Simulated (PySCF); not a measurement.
# A workflow on CH3FSb (SMILES [CH3][Sb][F])

Wanted: a transition-state search (UHF/LANL08), then the harmonic vibrations, then a reaction path (UHF/LANL08), then a single-point energy (UHF/LANL08), then a single-point energy (UMP2/LANL2DZ), then the energy of CH3FSb. The job is set up through a Python script.

Program for the calculation: PySCF 2.14.0.

## (1) Starting point

The species is CH3FSb (6 atoms), meant as a doublet with charge 0. As SMILES, `[CH3][Sb][F]`. The run starts from this shape.

Bond lengths: C1–Sb2 2.143 Å, Sb2–F3 1.927 Å, C1–H4 1.092 Å, Sb2–H5 1.309 Å, C1–H6 1.091 Å. Angles: C1–Sb2–F3 93.2°, C1–Sb2–H5 35.0°, F3–Sb2–H5 75.9°, Sb2–C1–H4 109.6°, Sb2–C1–H6 109.5°, H4–C1–H6 109.4°.

## (2) A saddle-point search at UHF/LANL08 (core potential) (run 1)

start.xyz

```xyz
6

C     -0.347900     0.311200    -0.427100
Sb    -0.153500    -1.273300     1.003300
F      1.685400    -0.844100     1.388600
H     -1.357900     0.308400    -0.842100
H      0.301450    -0.783294    -0.121745
H     -0.159100     1.267800     0.061800
```

calc.py

```python
from pyscf import gto, scf
from pyscf.geomopt.geometric_solver import kernel as optimise

mol = gto.M(
    atom='start.xyz',
    basis={'default': 'lanl08', 'C': '6-311g**', 'F': '6-311g**', 'H': '6-311g**'},
    verbose=3,
    max_memory=1860,
    spin=1,
    ecp={'Sb': 'lanl08'},
)

mf = scf.UHF(mol)
converged, mol_eq = optimise(mf, maxsteps=60, transition=True, hessian=True)
print('converged:', converged)
print(mol_eq.tostring())

mf.reset(mol_eq)
mol = mol_eq
mf.kernel()
if not mf.converged:
    mf = mf.newton().run(mf.mo_coeff, mf.mo_occ)
e_tot = mf.e_tot
print(f'total energy: {e_tot:.8f} hartree')
```

On the command line:

```console
OMP_NUM_THREADS=1 python calc.py
```

Log:

```text
converged SCF energy = -144.079155812139  <S^2> = 0.81380798  2S+1 = 2.0628214

[... 35 lines left out ...]
> Will converge when all 5 criteria are reached:
[... 63 lines left out ...]
converged SCF energy = -144.083950085544  <S^2> = 0.81100482  2S+1 = 2.0601018
[... 215 lines left out ...]
converged SCF energy = -144.205687772384  <S^2> = 0.83552533  2S+1 = 2.0837709
[... 215 lines left out ...]
converged SCF energy = -144.219822271555  <S^2> = 0.86759592  2S+1 = 2.1143282
[... 205 lines left out ...]
Converged! =D
[... 1 line left out ...]
converged: True
C          -0.58034919        0.37626228       -0.05564422
Sb         -0.04708196       -1.39947156        1.00094754
F           1.55167605       -0.61920880        1.69556334
H          -1.39746053        0.35927599       -0.75724650
H           0.29793275       -0.89872187       -0.68496624
H           0.14425396        1.16816917       -0.13648940

converged SCF energy = -144.219923726054  <S^2> = 0.86718088  2S+1 = 2.1139356
total energy: -144.21992373 hartree
```

Wall time 1.8 min (1 thread of Intel Xeon at 2.60GHz (Ice Lake), shared host); peak memory 0.16 GiB.

The path in brief:

```
step  energy from the first frame kept (eV)  largest force (eV/Å)
   0                                 0.0000               16.6876
   2                                -0.3351               14.8593
   4                                -1.5271                9.9287
   6                                -2.4773                5.8646
   8                                -3.0803                3.1634
  10                                -3.4431                1.5298
  12                                -3.6566                1.0102
  14                                -3.7619                0.5148
  16                                -3.8095                0.1647
  18                                -3.8335                0.4404
  20                                -3.8296                0.0877
  22                                -3.8302                0.0163
  24                                -3.8305                0.0180
  26                                -3.8305                0.0022
  27                                -3.8305                0.0005
```

After the run. Bond lengths: C1–Sb2 2.134 Å, Sb2–F3 1.910 Å, C1–H4 1.077 Å, Sb2–H5 1.792 Å, C1–H6 1.076 Å. Angles: C1–Sb2–F3 92.8°, C1–Sb2–H5 49.4°, F3–Sb2–H5 93.8°, Sb2–C1–H4 119.9°, Sb2–C1–H6 118.8°, H4–C1–H6 118.3°.

## (3) Vibrational wavenumbers at UHF/LANL08 (core potential) (run 2)

start.xyz

```xyz
6
CH3FSb
C     -0.681852     1.512455    -1.030200
Sb    -0.148585    -0.263279     0.026392
F      1.450173     0.516984     0.721007
H     -1.498964     1.495469    -1.731802
H      0.196430     0.237471    -1.659522
H      0.042751     2.304362    -1.111045
```

run.py

```python
import numpy
from pyscf import gto, scf, symm
from pyscf.hessian import thermo

mol = gto.M(
    atom='start.xyz',
    ecp={'Sb': 'lanl08'},
    basis={'default': 'lanl08', 'C': '6-311g**', 'F': '6-311g**', 'H': '6-311g**'},
    spin=1,
    max_memory=1860,
    verbose=3,
)

mf = scf.UHF(mol)
mf.kernel()
if not mf.converged:
    mf = mf.newton().run(mf.mo_coeff, mf.mo_occ)

etot = mf.e_tot
print('Final energy', etot)
hess = mf.Hessian().kernel()
modes = thermo.harmonic_analysis(mol, hess)
print('frequencies (1/cm)', numpy.round(modes['freq_wavenumber'], 1))
symm.geom.TOLERANCE = 1e-3  # for the symmetry number
th = thermo.thermo(mf, modes['freq_au'], 298.15, 101325)
thermo.dump_thermo(mol, th)
```

On the command line:

```console
OMP_NUM_THREADS=1 python run.py
```

Log:

```text
converged SCF energy = -144.219923726062  <S^2> = 0.86718112  2S+1 = 2.1139358
Final energy -144.21992372606158
frequencies (1/cm) [   0. +1836.5j  202.3   +0.j   301.8   +0.j   512.8   +0.j
  612.2   +0.j   625.7   +0.j   715.7   +0.j   962.9   +0.j
 1432.7   +0.j  1594.    +0.j  3254.1   +0.j  3384.5   +0.j ]
temperature 298.1500 [K]
pressure 101325.00 [Pa]
Rotational constants [GHz] 9.22666 6.65022 3.97583
Symmetry number 1
Zero-point energy (ZPE) 0.03098 [Eh]   81337.936 [J/mol]
                           tot       elec      trans        rot        vib
Entropy [J/mol/K]       303.387      5.763    171.710    103.310     22.604
Cv [J/mol/K]             58.750      0.000     12.472     12.472     33.807
Cp [J/mol/K]             67.065      0.000     20.786     12.472     33.807
Internal energy [J/mol]                      3718.434   3718.434  85665.747
Internal energy [Eh]   -144.18446  -144.21992
Enthalpy [J/mol]                             6197.391   3718.434  85665.747
Enthalpy [Eh]          -144.18352
Gibbs free energy [J/mol]                  -44997.806 -27083.431  78926.307
Gibbs free energy [Eh] -144.21797
```

Wall time 24 s (1 thread of Intel Xeon at 2.60GHz (Ice Lake), shared host); peak memory 0.15 GiB.

## (4) The intrinsic reaction coordinate at UHF/LANL08 (core potential, path step 0.1 bohr*amu^0.5) (run 3)

start.xyz

```xyz
6

C     -0.580349     0.376262    -0.055644
Sb    -0.047082    -1.399472     1.000948
F      1.551676    -0.619209     1.695563
H     -1.397461     0.359276    -0.757246
H      0.297933    -0.898722    -0.684966
H      0.144254     1.168169    -0.136489
```

run.py

```python
import numpy
from pyscf import gto, scf
from pyscf.hessian import thermo

mol = gto.Mole()
mol.atom = 'start.xyz'
mol.basis = {'default': 'lanl08', 'C': '6-311g**', 'F': '6-311g**', 'H': '6-311g**'}
mol.charge = 0
mol.spin = 1
mol.verbose = 3
mol.ecp = {'Sb': 'lanl08'}
mol.max_memory = 1860
mol.build()

myscf = scf.UHF(mol)
myscf.kernel()
if not myscf.converged:
    myscf = myscf.newton().run(myscf.mo_coeff, myscf.mo_occ)
modes = thermo.harmonic_analysis(mol, myscf.Hessian().kernel())
print('lowest modes (1/cm)', numpy.round(modes['freq_wavenumber'][:3], 1))
w = numpy.sqrt(mol.atom_mass_list(isotope_avg=True))[:, None]
mode = modes['norm_mode'][0] * w
mode /= numpy.linalg.norm(mode)
scanner = myscf.nuc_grad_method().as_scanner()
x_ts, e_ts, ds = mol.atom_coords() * w, myscf.e_tot, 0.1  # mass-weighted, bohr amu^1/2
path = []
for sign in (1, -1):
    x, e_old = x_ts + sign * ds * mode, e_ts
    for k in range(1, 21):
        e, g = scanner(mol.set_geom_(x / w, unit='bohr', inplace=False))
        if e > e_old:
            break
        path.append((sign * k * ds, e, x / w, g))
        d1 = -g / w / numpy.linalg.norm(g / w)
        g2 = scanner(mol.set_geom_((x + 0.5 * ds * d1) / w, unit='bohr', inplace=False))[1] / w  # midpoint rule
        x, e_old = x - ds * g2 / numpy.linalg.norm(g2), e
path.sort(key=lambda p: p[0])
print('s (bohr amu^1/2)   E - E(TS) (kcal/mol)')
for s, e, x, g in path:
    print('%7.2f %10.3f' % (s, (e - e_ts) * 627.5095))
for s, e, x, g in (path[0], path[-1]):
    print('end at s = %.2f' % s)
    print(mol.set_geom_(x, unit='bohr', inplace=False).tostring())
```

On the command line:

```console
OMP_NUM_THREADS=1 python run.py
```

Log:

```text
converged SCF energy = -144.219923726061  <S^2> = 0.86718112  2S+1 = 2.1139358
lowest modes (1/cm) [  0. +1836.5j 202.3   +0.j  301.8   +0.j ]

WARN: Mole.unit (angstrom) is changed to bohr

[... 154 lines left out ...]
WARN: Mole.unit (angstrom) is changed to bohr
[... 220 lines left out ...]
WARN: Mole.unit (angstrom) is changed to bohr
[... 220 lines left out ...]
WARN: Mole.unit (angstrom) is changed to bohr
[... 220 lines left out ...]
WARN: Mole.unit (angstrom) is changed to bohr
[... 227 lines left out ...]
WARN: Mole.unit (angstrom) is changed to bohr
[... 1 line left out ...]
C          -0.61305533        0.39863020       -0.01049292
Sb         -0.04614262       -1.39368844        0.99394014
F           1.54961423       -0.62311587        1.69829666
H          -1.41921091        0.38784166       -0.72655847
H           0.65368692       -1.82751159       -0.47985464
H           0.12535652        1.17687803       -0.11531182
end at s = 2.00

WARN: Mole.unit (angstrom) is changed to bohr

C          -0.52329191        0.31766563       -0.12175009
Sb         -0.04874378       -1.40143222        1.00650764
F           1.55277615       -0.61801097        1.69356286
H          -1.50814843        0.43398392       -0.55327281
H           0.04566583       -0.13247864       -0.93924535
H           0.00733231        1.23963474        0.06764493
```

It took 4.1 min on 1 thread of Intel Xeon at 2.60GHz (Ice Lake), shared host; peak memory 0.16 GiB.

The path in brief:

```
step  energy from the first frame kept (eV)  largest force (eV/Å)
   0                                 0.0000                0.8369
   2                                 0.0691                1.0581
   4                                 0.1599                1.2566
   6                                 0.2741                1.4250
   8                                 0.4131                1.5591
  10                                 0.5772                1.6575
  12                                 0.7654                1.8317
  14                                 0.9724                1.9549
  16                                 1.1827                1.8462
  18                                 1.3544                1.1826
  20                                 1.4041                0.6421
  22                                 1.2676                2.0053
  24                                 1.0081                3.3114
  26                                 0.6594                4.2198
  28                                 0.2798                4.4503
  30                                -0.0694                3.9938
  32                                -0.3576                3.2462
  34                                -0.6008                2.7494
  36                                -0.8163                2.4596
  38                                -1.0068                2.2049
  39                                -1.0926                2.0688
```

## (5) A single-point energy at UHF/LANL08 (core potential) (run 4)

mol.xyz

```xyz
6
CH3FSb
C     -0.347900     0.311200    -0.427100
Sb    -0.153500    -1.273300     1.003300
F      1.685400    -0.844100     1.388600
H     -1.357900     0.308400    -0.842100
H      0.375100     0.165900    -1.230600
H     -0.159100     1.267800     0.061800
```

input.py

```python
from pyscf import gto, scf

molecule = gto.Mole()
molecule.atom = 'mol.xyz'
molecule.ecp = {'Sb': 'lanl08'}
molecule.charge = 0
molecule.spin = 1
molecule.max_memory = 1860
molecule.basis = {'default': 'lanl08', 'C': '6-311g**', 'F': '6-311g**', 'H': '6-311g**'}
molecule.verbose = 3
molecule.build()

hf = scf.UHF(molecule)
hf.kernel()
if not hf.converged:
    hf = hf.newton().run(hf.mo_coeff, hf.mo_occ)

e_tot = hf.e_tot
print(f'total energy: {e_tot:.8f} hartree')
```

On the command line:

```console
OMP_NUM_THREADS=1 python input.py
```

Log:

```text
converged SCF energy = -144.331208523768  <S^2> = 0.75788585  2S+1 = 2.0078704
total energy: -144.33120852 hartree
```

Run time: 1.2 s. Hardware: 1 thread of Intel Xeon at 2.60GHz (Ice Lake), shared host; peak memory 0.13 GiB.

## (6) A single-point energy at UMP2/LANL2DZ (density fitting with def2-universal-jkfit, core potential) (run 5)

input.py

```python
from pyscf import gto, scf, mp

mol = gto.Mole()
mol.atom = '''
C       -0.580349       0.376262      -0.055644
Sb      -0.047082      -1.399472       1.000948
F        1.551676      -0.619209       1.695563
H       -1.397461       0.359276      -0.757246
H        0.297933      -0.898722      -0.684966
H        0.144254       1.168169      -0.136489
'''
mol.spin = 1
mol.charge = 0
mol.verbose = 4
mol.basis = 'lanl2dz'
mol.max_memory = 1860
mol.ecp = {'Sb': 'lanl2dz'}
mol.build()

myscf = scf.UHF(mol)
myscf = myscf.density_fit(auxbasis='def2-universal-jkfit')
myscf.max_cycle = 100
myscf.kernel()

pt = mp.MP2(myscf, frozen=2).run()
etot = pt.e_tot
print('E(%s) = %.9f' % ('MP2', etot))
myscf.analyze()
```

On the command line:

```console
OMP_NUM_THREADS=1 python input.py
```

Log:

```text
PySCF version 2.14.0

[... 118 lines left out ...]
Total Energy =                        -144.183123748564498
[... 2 lines left out ...]
Two-electron Energy =                  102.207966023771206
[... 5 lines left out ...]
MO #1   energy= -26.2316457625846  | -26.2305423602798  occ= 1 | 1
[... 3 lines left out ...]
MO #32  energy= 11.1269070321925   | 11.1297866835879   occ= 0 | 0
[... 58 lines left out ...]
Dipole moment(X, Y, Z, Debye): -2.78404, -1.43706, -1.64214
```

Run time: 1.1 s. Hardware: 1 thread of Intel Xeon at 2.60GHz (Ice Lake), shared host; peak memory 0.13 GiB.

## (7) The energy at UMP2/LANL2DZ (density fitting with def2-universal-jkfit, core potential) (run 6)

input.py

```python
from pyscf import gto, scf, mp

mol = gto.M(
    atom='''
C     -0.347900     0.311200    -0.427100
Sb    -0.153500    -1.273300     1.003300
F      1.685400    -0.844100     1.388600
H     -1.357900     0.308400    -0.842100
H      0.375100     0.165900    -1.230600
H     -0.159100     1.267800     0.061800
''',
    ecp={'Sb': 'lanl2dz'},
    spin=1,
    verbose=4,
    charge=0,
    symmetry=True,
    basis='lanl2dz',
    max_memory=1860,
)

mf = scf.UHF(mol)
mf = mf.density_fit(auxbasis='def2-universal-jkfit')
mf.max_cycle = 100
mf.kernel()

pt = mp.MP2(mf, frozen=2).run()
energy = pt.e_tot
print(f'total energy: {energy:.8f} hartree')
dip = mf.dip_moment()
pop, q = mf.mulliken_pop()
```

On the command line:

```console
OMP_NUM_THREADS=1 python input.py
```

Log:

```text
PySCF version 2.14.0

[... 97 lines left out ...]
converged SCF energy = -144.30161197042  <S^2> = 0.75733931  2S+1 = 2.0073259
[... 8 lines left out ...]
total energy: -144.54489755 hartree
Dipole moment(X, Y, Z, Debye): -3.53691, -0.29116, -1.19678
[... 12 lines left out ...]
charge of  5H =      0.24545  (     0.38642      0.36814 )
```

It took 0.85 s on 1 thread of Intel Xeon at 2.60GHz (Ice Lake), shared host; peak memory 0.13 GiB.

## (8) Outcome

```
                                                                       quantity                   value
                                     run 1, UHF/LANL08: total energy at the end           -144.21992 Eh
                                               run 1, UHF/LANL08: dipole moment                  3.28 D
                          run 1, UHF/LANL08: HOMO energy (highest over α and β)                -7.68 eV
                           run 1, UHF/LANL08: LUMO energy (lowest over α and β)                 1.65 eV
                                                        run 1, UHF/LANL08: ⟨S²⟩                   0.867
                                  run 2, UHF/LANL08: lowest harmonic wavenumber  1836i cm⁻¹ (imaginary)
                                 run 2, UHF/LANL08: highest harmonic wavenumber               3384 cm⁻¹
                                  run 3, UHF/LANL08: energy at the saddle point           -144.21992 Eh
                                                run 4, UHF/LANL08: total energy           -144.33121 Eh
                                               run 4, UHF/LANL08: dipole moment                  3.46 D
                          run 4, UHF/LANL08: HOMO energy (highest over α and β)                -8.52 eV
                           run 4, UHF/LANL08: LUMO energy (lowest over α and β)                 0.64 eV
                                                        run 4, UHF/LANL08: ⟨S²⟩                   0.758
                                              run 5, UMP2/LANL2DZ: total energy           -144.42875 Eh
                      run 5, UMP2/LANL2DZ: dipole moment (Hartree–Fock density)                  3.54 D
run 5, UMP2/LANL2DZ: HOMO energy (Hartree–Fock orbitals) (highest over α and β)                -7.85 eV
 run 5, UMP2/LANL2DZ: LUMO energy (Hartree–Fock orbitals) (lowest over α and β)                 1.56 eV
               run 5, UMP2/LANL2DZ: correlation energy (2 core orbitals frozen)              -245.6 mEh
                         run 5, UMP2/LANL2DZ: ⟨S²⟩ of the reference determinant                   0.868
                                              run 6, UMP2/LANL2DZ: total energy           -144.54490 Eh
                      run 6, UMP2/LANL2DZ: dipole moment (Hartree–Fock density)                  3.75 D
run 6, UMP2/LANL2DZ: HOMO energy (Hartree–Fock orbitals) (highest over α and β)                -8.61 eV
 run 6, UMP2/LANL2DZ: LUMO energy (Hartree–Fock orbitals) (lowest over α and β)                 0.53 eV
               run 6, UMP2/LANL2DZ: correlation energy (2 core orbitals frozen)              -243.3 mEh
                         run 6, UMP2/LANL2DZ: ⟨S²⟩ of the reference determinant                   0.757
```

⟨S²⟩ (run 1, UHF/LANL08) is 0.87 where a pure doublet has 0.75: the reference is spin-contaminated. ⟨S²⟩ (run 2, UHF/LANL08) is 0.87 where a pure doublet has 0.75: the reference is spin-contaminated. 1 mode is imaginary (lowest 1836i cm⁻¹): a first-order saddle point. Mulliken charges (run 2, UHF/LANL08) run from -0.71 on C1 to +1.15 on Sb2. ⟨S²⟩ (run 5, UMP2/LANL2DZ) is 0.87 where a pure doublet has 0.75: the reference is spin-contaminated. Mulliken charges (run 5, UMP2/LANL2DZ) of the mean-field density run from -0.79 on C1 to +1.03 on Sb2.
